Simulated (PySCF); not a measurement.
# C3H3AlF2: core binding energies at several levels of theory

How much do the core binding energies of C3H3AlF2 (`[F][Al]([F])[C]1=CC1`) depend on the level of theory, and what does each level cost?

Programs: PySCF 2.14.0, with density-fitted response routines of our own. Each step states its level of theory. These are calculated values for one molecule in the gas phase, unless marked as measured. Atoms are numbered from 0 throughout.

## Step 1: The starting structure

9 atoms, charge 0, multiplicity 1; geometry from: GFN2-xTB. The atoms were then displaced at random by about 0.01 Å, so the start is not that level's minimum.

Bonds of the start (Å): F0–Al1 1.64, Al1–F2 1.63, Al1–C3 1.89, C3–C4 1.34, C4–C5 1.48, C5–C3 1.55, C4–H6 1.06, C5–H7 1.08, C5–H8 1.10.

## Step 2: Optimising the geometry at PBE0-D3(BJ)/def2-SVP

Job settings and geometry (Å):

```
{"job": {"xc": "PBE0", "basis": "def2-SVP", "d3": "d3bj", "grid": 1, "shake": 0.01, "kind": "geom"}, "charge": 0, "multiplicity": 1}
F      2.629320     1.786050    -0.212100
Al     1.871570     0.343720    -0.040440
F      2.837370    -0.964080     0.119610
C     -0.011350     0.159420    -0.024920
C     -1.255560     0.655480    -0.101060
C     -1.222210    -0.808720     0.090870
H     -1.886680     1.499460    -0.197070
H     -1.438840    -1.455870    -0.747230
H     -1.465810    -1.232610     1.078620
```

Started as:

```sh
OMP_NUM_THREADS=1 python probes_run.py task.json out
```

This one command runs all jobs of the session in turn.

What it wrote:

```text
step   0  E = -557.54599526  max force = 0.046339
step   1  E = -557.54842745  max force = 0.008920
step   2  E = -557.54865002  max force = 0.003342
step   3  E = -557.54875547  max force = 0.001606
step   4  E = -557.54878260  max force = 0.001052
step   5  E = -557.54880316  max force = 0.000775
step   6  E = -557.54882291  max force = 0.001212
step   7  E = -557.54883867  max force = 0.000971
step   8  E = -557.54885050  max force = 0.001090
step   9  E = -557.54887114  max force = 0.001167
step  10  E = -557.54892145  max force = 0.001625
step  11  E = -557.54898158  max force = 0.001644
step  12  E = -557.54903050  max force = 0.000636
step  13  E = -557.54903691  max force = 0.000456
step  14  E = -557.54903761  max force = 0.000357
optimisation converged
```

Wall time 47 s (1 thread of Arm Neoverse V2, shared host); peak memory 0.41 GiB.

Step by step:

```csv
step,energy from step 0 (eV),largest force component (eV/Å)
0,0.0000,2.3828
1,-0.0662,0.4587
2,-0.0722,0.1719
3,-0.0751,0.0826
4,-0.0758,0.0541
5,-0.0764,0.0399
6,-0.0769,0.0623
7,-0.0774,0.0499
8,-0.0777,0.0561
9,-0.0783,0.0600
10,-0.0796,0.0836
11,-0.0813,0.0845
12,-0.0826,0.0327
13,-0.0828,0.0234
14,-0.0828,0.0184
```

Close pairs (by a distance rule), those that changed most:

| bond | before (Å) | after (Å) | change (Å) |
| --- | --- | --- | --- |
| C4–H6 | 1.058 | 1.089 | +0.031 |
| C3–C4 | 1.342 | 1.311 | -0.031 |
| C3–C5 | 1.555 | 1.530 | -0.025 |
| Al1–F2 | 1.634 | 1.654 | +0.020 |
| C5–H7 | 1.081 | 1.100 | +0.019 |
| F0–Al1 | 1.638 | 1.655 | +0.016 |
| Al1–C3 | 1.892 | 1.895 | +0.003 |
| C5–H8 | 1.102 | 1.100 | -0.002 |

The final coordinates are the input of the step that follows.

| at the end point | value |
| --- | --- |
| point group (found at 0.08 Å tolerance) | C1 |
| rotational constants (GHz, main isotopes) | 5.280, 1.744, 1.323 |
| dipole moment (D) | 2.35 |

## Step 3: Core-electron binding energies: SCAN, X2C

Job settings and geometry (Å):

```
{"job": {"kind": "xps"}, "charge": 0, "multiplicity": 1}
F      2.380095     2.046450    -0.300308
Al     1.818670     0.512043    -0.039005
F      2.958575    -0.659489     0.211901
C     -0.034190     0.115500    -0.024041
C     -1.277030     0.528114    -0.084951
C     -1.143198    -0.932379     0.085429
H     -1.958424     1.372076    -0.180323
H     -1.331849    -1.604768    -0.764813
H     -1.353610    -1.394738     1.061413
```

With the program's defaults for keys left out, this is: delta-SCF UKS SCAN, pcX-2 on the ionised atom, pcseg-1 elsewhere, spin-free X2C.

What it wrote:

```text
ground state, core basis on atom 0 (F), 134 functions
  cycle   1  E = -558.63653941  |g| = 9.55e-01
  cycle   2  E = -558.22009853  |g| = 1.89e+00
  cycle   3  E = -558.78815849  |g| = 1.64e-01
  cycle   4  E = -558.79405687  |g| = 7.39e-02
  cycle   5  E = -558.79496947  |g| = 3.01e-02
  cycle   6  E = -558.79508910  |g| = 2.11e-02
  cycle   7  E = -558.79520782  |g| = 4.50e-03
  cycle   8  E = -558.79521115  |g| = 1.83e-03
  cycle   9  E = -558.79521198  |g| = 2.06e-04
  E(ground) = -558.82385650 Eh
hole in F 1s of atom 0
  cycle   1  E = -532.47045773  |g| = 2.58e+00
  cycle   2  E = -532.29729435  |g| = 2.15e+00
  cycle   3  E = -533.21160169  |g| = 5.10e-01
  cycle   4  E = -533.15236338  |g| = 5.67e-01
  cycle   5  E = -533.35512064  |g| = 9.34e-02
  cycle   6  E = -533.35747355  |g| = 8.07e-02
  cycle   7  E = -533.36075428  |g| = 1.12e-02
  cycle   8  E = -533.36085777  |g| = 2.90e-03
  cycle   9  E = -533.36085888  |g| = 2.23e-03
  cycle  10  E = -533.36086082  |g| = 3.81e-04
  E(ion) = -533.39611983 Eh   <S^2> = 0.7564   hole on atom = 1.000   binding energy = 691.924 eV
ground state, core basis on atom 1 (Al), 145 functions
  cycle   1  E = -558.83379822  |g| = 2.60e-01
  cycle   2  E = -558.83089716  |g| = 1.71e-01
  cycle   3  E = -558.83170318  |g| = 1.47e-01
  cycle   4  E = -558.83520791  |g| = 3.15e-02
  cycle   5  E = -558.83540852  |g| = 1.29e-02
  cycle   6  E = -558.83545055  |g| = 1.08e-03
  cycle   7  E = -558.83545172  |g| = 4.05e-04
  E(ground) = -558.82417464 Eh
hole in Al 1s of atom 1
  cycle   1  E = -500.20990484  |g| = 3.97e+00
  cycle   2  E = -499.30287360  |g| = 2.40e+00
  cycle   3  E = -500.07266962  |g| = 1.33e+00
  cycle   4  E = -501.00421166  |g| = 6.01e-01
  cycle   5  E = -501.11397617  |g| = 3.49e-01
  cycle   6  E = -501.18229059  |g| = 9.97e-02
  cycle   7  E = -501.18556743  |g| = 5.39e-02
  cycle   8  E = -501.18666587  |g| = 1.43e-02
  cycle   9  E = -501.18678087  |g| = 3.83e-03
  cycle  10  E = -501.18678813  |g| = 2.05e-03
  cycle  11  E = -501.18679004  |g| = 3.37e-04
  E(ion) = -501.18062376 Eh   <S^2> = 0.7522   hole on atom = 1.000   binding energy = 1568.561 eV
hole in Al 2p of atom 1
  cycle   1  E = -555.54628645  |g| = 1.07e+00
  cycle   2  E = -554.76476057  |g| = 1.40e+00
  cycle   3  E = -555.53499100  |g| = 6.40e-01
  cycle   4  E = -555.77476345  |g| = 2.42e-01
  cycle   5  E = -555.79270180  |g| = 1.51e-01
  cycle   6  E = -555.80451206  |g| = 4.65e-02
  cycle   7  E = -555.80569352  |g| = 1.87e-02
  cycle   8  E = -555.80583824  |g| = 6.38e-03
  cycle   9  E = -555.80585710  |g| = 1.38e-03
  cycle  10  E = -555.80586015  |g| = 1.17e-03
  cycle  11  E = -555.80586229  |g| = 5.47e-04
  cycle  12  E = -555.80586325  |g| = 5.27e-04
  cycle  13  E = -555.80586385  |g| = 1.97e-04
  E(ion) = -555.80336376 Eh   <S^2> = 0.7582   hole on atom = 1.004   binding energy = 82.200 eV
  2p3/2 = 81.785 eV   2p1/2 = 82.319 eV
ground state, core basis on atom 3 (C), 134 functions
  cycle   1  E = -558.75454851  |g| = 6.59e-02
  cycle   2  E = -558.75434774  |g| = 5.09e-02
  cycle   3  E = -558.75458200  |g| = 3.34e-02
  cycle   4  E = -558.75475908  |g| = 1.98e-03
  cycle   5  E = -558.75475719  |g| = 1.94e-03
  cycle   6  E = -558.75475912  |g| = 3.20e-04
  E(ground) = -558.78123534 Eh
hole in C 1s of atom 3
  cycle   1  E = -547.49198334  |g| = 1.51e+00
  cycle   2  E = -546.46766965  |g| = 2.02e+00
  cycle   3  E = -547.91829973  |g| = 5.86e-01
  cycle   4  E = -548.02089956  |g| = 3.38e-01
  cycle   5  E = -548.07315805  |g| = 8.46e-02
  cycle   6  E = -548.07588277  |g| = 3.21e-02
  cycle   7  E = -548.07632231  |g| = 1.21e-02
  cycle   8  E = -548.07643680  |g| = 6.55e-03
  cycle   9  E = -548.07647907  |g| = 3.86e-03
  cycle  10  E = -548.07651161  |g| = 2.14e-03
  cycle  11  E = -548.07652064  |g| = 7.22e-04
  cycle  12  E = -548.07652141  |g| = 7.04e-04
  cycle  13  E = -548.07652245  |g| = 2.18e-04
  E(ion) = -548.10142340 Eh   <S^2> = 0.8123   hole on atom = 1.000   binding energy = 290.612 eV
ground state, core basis on atom 4 (C), 134 functions
  cycle   1  E = -558.75278324  |g| = 6.03e-02
  cycle   2  E = -558.75202765  |g| = 5.82e-02
  cycle   3  E = -558.75227095  |g| = 4.93e-02
  cycle   4  E = -558.75293291  |g| = 3.43e-03
  cycle   5  E = -558.75293580  |g| = 1.05e-03
  cycle   6  E = -558.75293607  |g| = 1.67e-04
  E(ground) = -558.77918633 Eh
hole in C 1s of atom 4
  cycle   1  E = -547.46426880  |g| = 1.51e+00
  cycle   2  E = -544.79826839  |g| = 2.42e+00
  cycle   3  E = -547.67498987  |g| = 9.59e-01
  cycle   4  E = -547.95406140  |g| = 4.40e-01
  cycle   5  E = -548.00927920  |g| = 2.82e-01
  cycle   6  E = -548.04583249  |g| = 7.10e-02
  cycle   7  E = -548.04802098  |g| = 3.05e-02
  cycle   8  E = -548.04841699  |g| = 1.42e-02
  cycle   9  E = -548.04855623  |g| = 8.33e-03
  cycle  10  E = -548.04866066  |g| = 5.35e-03
  cycle  11  E = -548.04872206  |g| = 4.54e-03
  cycle  12  E = -548.04878746  |g| = 2.36e-03
  cycle  13  E = -548.04880215  |g| = 7.35e-04
  cycle  14  E = -548.04880189  |g| = 1.64e-04
  E(ion) = -548.07333451 Eh   <S^2> = 0.8647   hole on atom = 1.000   binding energy = 291.321 eV
ground state, core basis on atom 5 (C), 134 functions
  cycle   1  E = -558.75176493  |g| = 5.86e-02
  cycle   2  E = -558.75141674  |g| = 4.05e-02
  cycle   3  E = -558.75121226  |g| = 4.85e-02
  cycle   4  E = -558.75185084  |g| = 8.40e-03
  cycle   5  E = -558.75186943  |g| = 6.38e-04
  cycle   6  E = -558.75186862  |g| = 2.43e-04
  E(ground) = -558.77754422 Eh
hole in C 1s of atom 5
  cycle   1  E = -547.47952727  |g| = 1.51e+00
  cycle   2  E = -546.71703187  |g| = 1.89e+00
  cycle   3  E = -547.99207186  |g| = 3.67e-01
  cycle   4  E = -548.03551738  |g| = 1.65e-01
  cycle   5  E = -548.04450317  |g| = 9.18e-02
  cycle   6  E = -548.04807616  |g| = 3.42e-02
  cycle   7  E = -548.04865626  |g| = 1.19e-02
  cycle   8  E = -548.04870641  |g| = 7.33e-03
  cycle   9  E = -548.04873298  |g| = 1.70e-03
  cycle  10  E = -548.04873692  |g| = 9.48e-04
  cycle  11  E = -548.04873774  |g| = 7.74e-04
  cycle  12  E = -548.04873806  |g| = 2.95e-04
  E(ion) = -548.07241509 Eh   <S^2> = 0.7731   hole on atom = 1.000   binding energy = 291.301 eV
```

It took 24 s on 1 thread of Arm Neoverse V2, shared host; peak memory 0.45 GiB.

The holes in one table. −ε is the ground-state orbital energy:

```csv
hole,stands for,environment,ΔSCF (eV; 2p as the shell's mean),−ε (eV),⟨S²⟩
F1s on F0,"F0, F2",fluorine bonded to Al,691.92,665.9,0.756
Al1s on Al1,Al1,"aluminium bonded to C, 2 F",1568.56,1519.2,0.752
Al2p on Al1,Al1,"aluminium bonded to C, 2 F",81.96,71.7,0.758
C1s on C3,C3,fully substituted alkene carbon,290.61,274.1,0.812
C1s on C4,C4,alkene CH,291.32 (doubtful),274.8,0.865
C1s on C5,C5,three-membered-ring carbon,291.30,274.4,0.773
```

Each hole run stands for the others of its class of like atoms.

Doubtful: the ion did not converge, its hole moved, or its ⟨S²⟩ is well above 0.75.

With the spin-orbit splitting: Al1 2p3/2 81.79, 2p1/2 82.32 eV. The table gives each 2p level as the mean over the whole 2p shell (two parts 2p3/2, one part 2p1/2), which differs a little from the single hole in the log.

## Step 4: X-ray photoelectron lines: B3LYP, X2C

Same as in step 3 but for these lines:

```diff
@@ -1,2 +1,2 @@
-{"job": {"kind": "xps"}, "charge": 0, "multiplicity": 1}
+{"job": {"kind": "xps", "xc": "B3LYP"}, "charge": 0, "multiplicity": 1}
 F      2.380095     2.046450    -0.300308
```

With the program's defaults for keys left out, this is: delta-SCF UKS B3LYP, pcX-2 on the ionised atom, pcseg-1 elsewhere, spin-free X2C.

What it wrote:

```text
ground state, core basis on atom 0 (F), 134 functions
  cycle   1  E = -558.80490624  |g| = 8.91e-01
  cycle   2  E = -558.53644811  |g| = 1.61e+00
  cycle   3  E = -558.94215359  |g| = 9.88e-02
  cycle   4  E = -558.94402495  |g| = 5.35e-02
  cycle   5  E = -558.94459919  |g| = 1.68e-02
  cycle   6  E = -558.94466503  |g| = 4.75e-03
  cycle   7  E = -558.94467100  |g| = 1.49e-03
  cycle   8  E = -558.94467128  |g| = 4.09e-04
  E(ground) = -558.94359548 Eh
hole in F 1s of atom 0
  cycle   1  E = -532.62878697  |g| = 2.60e+00
  cycle   2  E = -532.66739120  |g| = 2.08e+00
  cycle   3  E = -533.47968729  |g| = 3.25e-01
  cycle   4  E = -533.46387204  |g| = 3.27e-01
  cycle   5  E = -533.52478967  |g| = 4.38e-02
  cycle   6  E = -533.52554968  |g| = 2.44e-02
  cycle   7  E = -533.52585017  |g| = 2.12e-03
  cycle   8  E = -533.52585364  |g| = 1.05e-03
  cycle   9  E = -533.52585435  |g| = 4.24e-04
  E(ion) = -533.52475367 Eh   <S^2> = 0.7544   hole on atom = 1.000   binding energy = 691.682 eV
ground state, core basis on atom 1 (Al), 145 functions
  cycle   1  E = -558.94831383  |g| = 1.50e-01
  cycle   2  E = -558.94787937  |g| = 8.71e-02
  cycle   3  E = -558.94823539  |g| = 6.69e-02
  cycle   4  E = -558.94898619  |g| = 1.43e-02
  cycle   5  E = -558.94902102  |g| = 6.03e-03
  cycle   6  E = -558.94902914  |g| = 3.19e-04
  E(ground) = -558.94862389 Eh
hole in Al 1s of atom 1
  cycle   1  E = -500.35154690  |g| = 4.02e+00
  cycle   2  E = -499.96604483  |g| = 2.21e+00
  cycle   3  E = -500.60606105  |g| = 1.11e+00
  cycle   4  E = -501.22694409  |g| = 4.98e-01
  cycle   5  E = -501.31483991  |g| = 2.28e-01
  cycle   6  E = -501.34268402  |g| = 5.56e-02
  cycle   7  E = -501.34413400  |g| = 1.73e-02
  cycle   8  E = -501.34421571  |g| = 8.36e-03
  cycle   9  E = -501.34424739  |g| = 6.47e-04
  cycle  10  E = -501.34424698  |g| = 4.27e-04
  E(ion) = -501.34384630 Eh   <S^2> = 0.7519   hole on atom = 1.000   binding energy = 1567.506 eV
hole in Al 2p of atom 1
  cycle   1  E = -555.66873212  |g| = 1.08e+00
  cycle   2  E = -555.30969801  |g| = 1.15e+00
  cycle   3  E = -555.76123266  |g| = 5.20e-01
  cycle   4  E = -555.91520905  |g| = 1.50e-01
  cycle   5  E = -555.92221374  |g| = 9.06e-02
  cycle   6  E = -555.92638423  |g| = 1.98e-02
  cycle   7  E = -555.92661903  |g| = 4.86e-03
  cycle   8  E = -555.92663091  |g| = 2.04e-03
  cycle   9  E = -555.92663227  |g| = 3.93e-04
  E(ion) = -555.92622320 Eh   <S^2> = 0.7538   hole on atom = 1.003   binding energy = 82.244 eV
  2p3/2 = 81.967 eV   2p1/2 = 82.418 eV
ground state, core basis on atom 3 (C), 134 functions
  cycle   1  E = -558.89610464  |g| = 5.33e-02
  cycle   2  E = -558.89557183  |g| = 6.02e-02
  cycle   3  E = -558.89622709  |g| = 2.41e-02
  cycle   4  E = -558.89635079  |g| = 8.22e-03
  cycle   5  E = -558.89636494  |g| = 7.74e-04
  cycle   6  E = -558.89636502  |g| = 2.41e-04
  E(ground) = -558.89557419 Eh
hole in C 1s of atom 3
  cycle   1  E = -547.63540472  |g| = 1.52e+00
  cycle   2  E = -546.75401222  |g| = 1.98e+00
  cycle   3  E = -548.11739729  |g| = 4.60e-01
  cycle   4  E = -548.18171346  |g| = 2.52e-01
  cycle   5  E = -548.21058705  |g| = 4.83e-02
  cycle   6  E = -548.21152337  |g| = 1.75e-02
  cycle   7  E = -548.21165955  |g| = 4.62e-03
  cycle   8  E = -548.21169351  |g| = 2.80e-03
  cycle   9  E = -548.21170901  |g| = 1.68e-03
  cycle  10  E = -548.21171663  |g| = 7.02e-04
  cycle  11  E = -548.21171838  |g| = 1.73e-04
  E(ion) = -548.21095138 Eh   <S^2> = 0.7770   hole on atom = 1.000   binding energy = 290.743 eV
ground state, core basis on atom 4 (C), 134 functions
  cycle   1  E = -558.89466377  |g| = 4.80e-02
  cycle   2  E = -558.89414046  |g| = 5.22e-02
  cycle   3  E = -558.89465171  |g| = 2.58e-02
  cycle   4  E = -558.89482284  |g| = 1.37e-03
  cycle   5  E = -558.89482191  |g| = 4.85e-04
  E(ground) = -558.89389249 Eh
hole in C 1s of atom 4
  cycle   1  E = -547.61004138  |g| = 1.52e+00
  cycle   2  E = -546.80237423  |g| = 1.94e+00
  cycle   3  E = -548.09701477  |g| = 4.39e-01
  cycle   4  E = -548.15102666  |g| = 2.56e-01
  cycle   5  E = -548.18267486  |g| = 5.09e-02
  cycle   6  E = -548.18379958  |g| = 2.10e-02
  cycle   7  E = -548.18400601  |g| = 5.50e-03
  cycle   8  E = -548.18406277  |g| = 3.79e-03
  cycle   9  E = -548.18409102  |g| = 2.20e-03
  cycle  10  E = -548.18411181  |g| = 1.09e-03
  cycle  11  E = -548.18411265  |g| = 1.95e-04
  E(ion) = -548.18322308 Eh   <S^2> = 0.7874   hole on atom = 1.000   binding energy = 291.452 eV
ground state, core basis on atom 5 (C), 134 functions
  cycle   1  E = -558.89343424  |g| = 4.27e-02
  cycle   2  E = -558.89339831  |g| = 1.90e-02
  cycle   3  E = -558.89340680  |g| = 1.76e-02
  cycle   4  E = -558.89348122  |g| = 3.61e-03
  cycle   5  E = -558.89348466  |g| = 3.18e-04
  E(ground) = -558.89255382 Eh
hole in C 1s of atom 5
  cycle   1  E = -547.62315414  |g| = 1.51e+00
  cycle   2  E = -547.00416887  |g| = 1.83e+00
  cycle   3  E = -548.14824225  |g| = 2.93e-01
  cycle   4  E = -548.17851266  |g| = 1.09e-01
  cycle   5  E = -548.18334337  |g| = 4.93e-02
  cycle   6  E = -548.18439138  |g| = 1.69e-02
  cycle   7  E = -548.18453816  |g| = 3.11e-03
  cycle   8  E = -548.18454330  |g| = 2.33e-03
  cycle   9  E = -548.18454571  |g| = 6.54e-04
  cycle  10  E = -548.18454629  |g| = 1.18e-04
  E(ion) = -548.18363272 Eh   <S^2> = 0.7614   hole on atom = 1.000   binding energy = 291.405 eV
```

It took 31 s on 1 thread of Arm Neoverse V2, shared host; peak memory 0.55 GiB.

The holes in one table. −ε is the ground-state orbital energy:

```csv
hole,stands for,environment,ΔSCF (eV; 2p as the shell's mean),−ε (eV),⟨S²⟩
F1s on F0,"F0, F2",fluorine bonded to Al,691.68,671.4,0.754
Al1s on Al1,Al1,"aluminium bonded to C, 2 F",1567.51,1528.3,0.752
Al2p on Al1,Al1,"aluminium bonded to C, 2 F",82.12,73.9,0.754
C1s on C3,C3,fully substituted alkene carbon,290.74,277.5,0.777
C1s on C4,C4,alkene CH,291.45,278.2,0.787
C1s on C5,C5,three-membered-ring carbon,291.40,277.8,0.761
```

Each hole run stands for the others of its class of like atoms.

With the spin-orbit splitting: Al1 2p3/2 81.97, 2p1/2 82.42 eV. The table gives each 2p level as the mean over the whole 2p shell (two parts 2p3/2, one part 2p1/2), which differs a little from the single hole in the log.

(Continued in part 2 of 4.)
